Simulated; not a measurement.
# Y2C: the cost of one run

Program: an electronic-structure code. Level of theory: DFT PBE, scalar-relativistic, plane waves, PAW. These are calculated values, not measurements.

4 further runs of the same task are left out: 4 set aside as unsound or not needed.

## (1) The structure to begin with

Symmetry: P6/mmm, No. 191, hexagonal system. Conventional cell: a = 4.160 Å, b = 4.160 Å, c = 4.491 Å, α = 90.00°, β = 90.00°, γ = 120.00°. Y (site symmetry -6m2) is surrounded by 3 Y at 2.40 Å and 6 C at 3.29 Å. Around C (site symmetry 6/mmm) lie 12 Y at 3.29 Å.

Coordinates:

```xyz
3
Lattice="4.1596 0.0000 0.0000 -2.0798 3.6023 0.0000 0.0000 0.0000 4.4913" Properties=species:S:1:pos:R:3 pbc="T T T"
Y     0.0000    2.4016    2.2456
Y     2.0798    1.2008    2.2456
C     0.0000    0.0000    0.0000
```

This is candidate A: AlB2 type (P6/mmm, No. 191).

(A quick probe on a coarse mesh, which set the mesh and smearing, is not shown.)

## (3) Rough relaxation on the coarse mesh (candidate A)

input.yaml

```yaml
crystal:
  lattice:
    - [4.1596106759, 0.0, 0.0]
    - [-2.079805338, 3.6023285152, 0.0]
    - [0.0, 0.0, 4.4912739856]
  atoms:
    - { symbol: "Y", position: [0.3333333333, 0.6666666667, 0.5] }
    - { symbol: "Y", position: [0.6666666667, 0.3333333333, 0.5] }
    - { symbol: C, position: [0.0, 0.0, 0.0] }
basis:
  ecutwfc: 420
kpoints:
  mp_grid: { grid: [6, 6, 4] }
hamiltonian:
  xc: pbe
scf:
  occupations: { method: gaussian, width: 0.1 }
  lower_state_search: "off"
output:
  forces: true
  stress: true
  eigenvalues: true
relax:
  adjacent_minimum: "off"
  f_tol: 0.04
  max_steps: 70
  cell: { stress_tol: 0.4 }
```

Run with:

```sh
$ dft run input.yaml --threads 1 --pin off --max-ram 2560MiB --backend cpu --events-out ev --progress --plain --runs-dir out
```

What time and memory should one allow on 1 thread of Intel Xeon 6975P-C (Granite Rapids), shared host?

About 21 s, with a peak of 0.36 GiB.
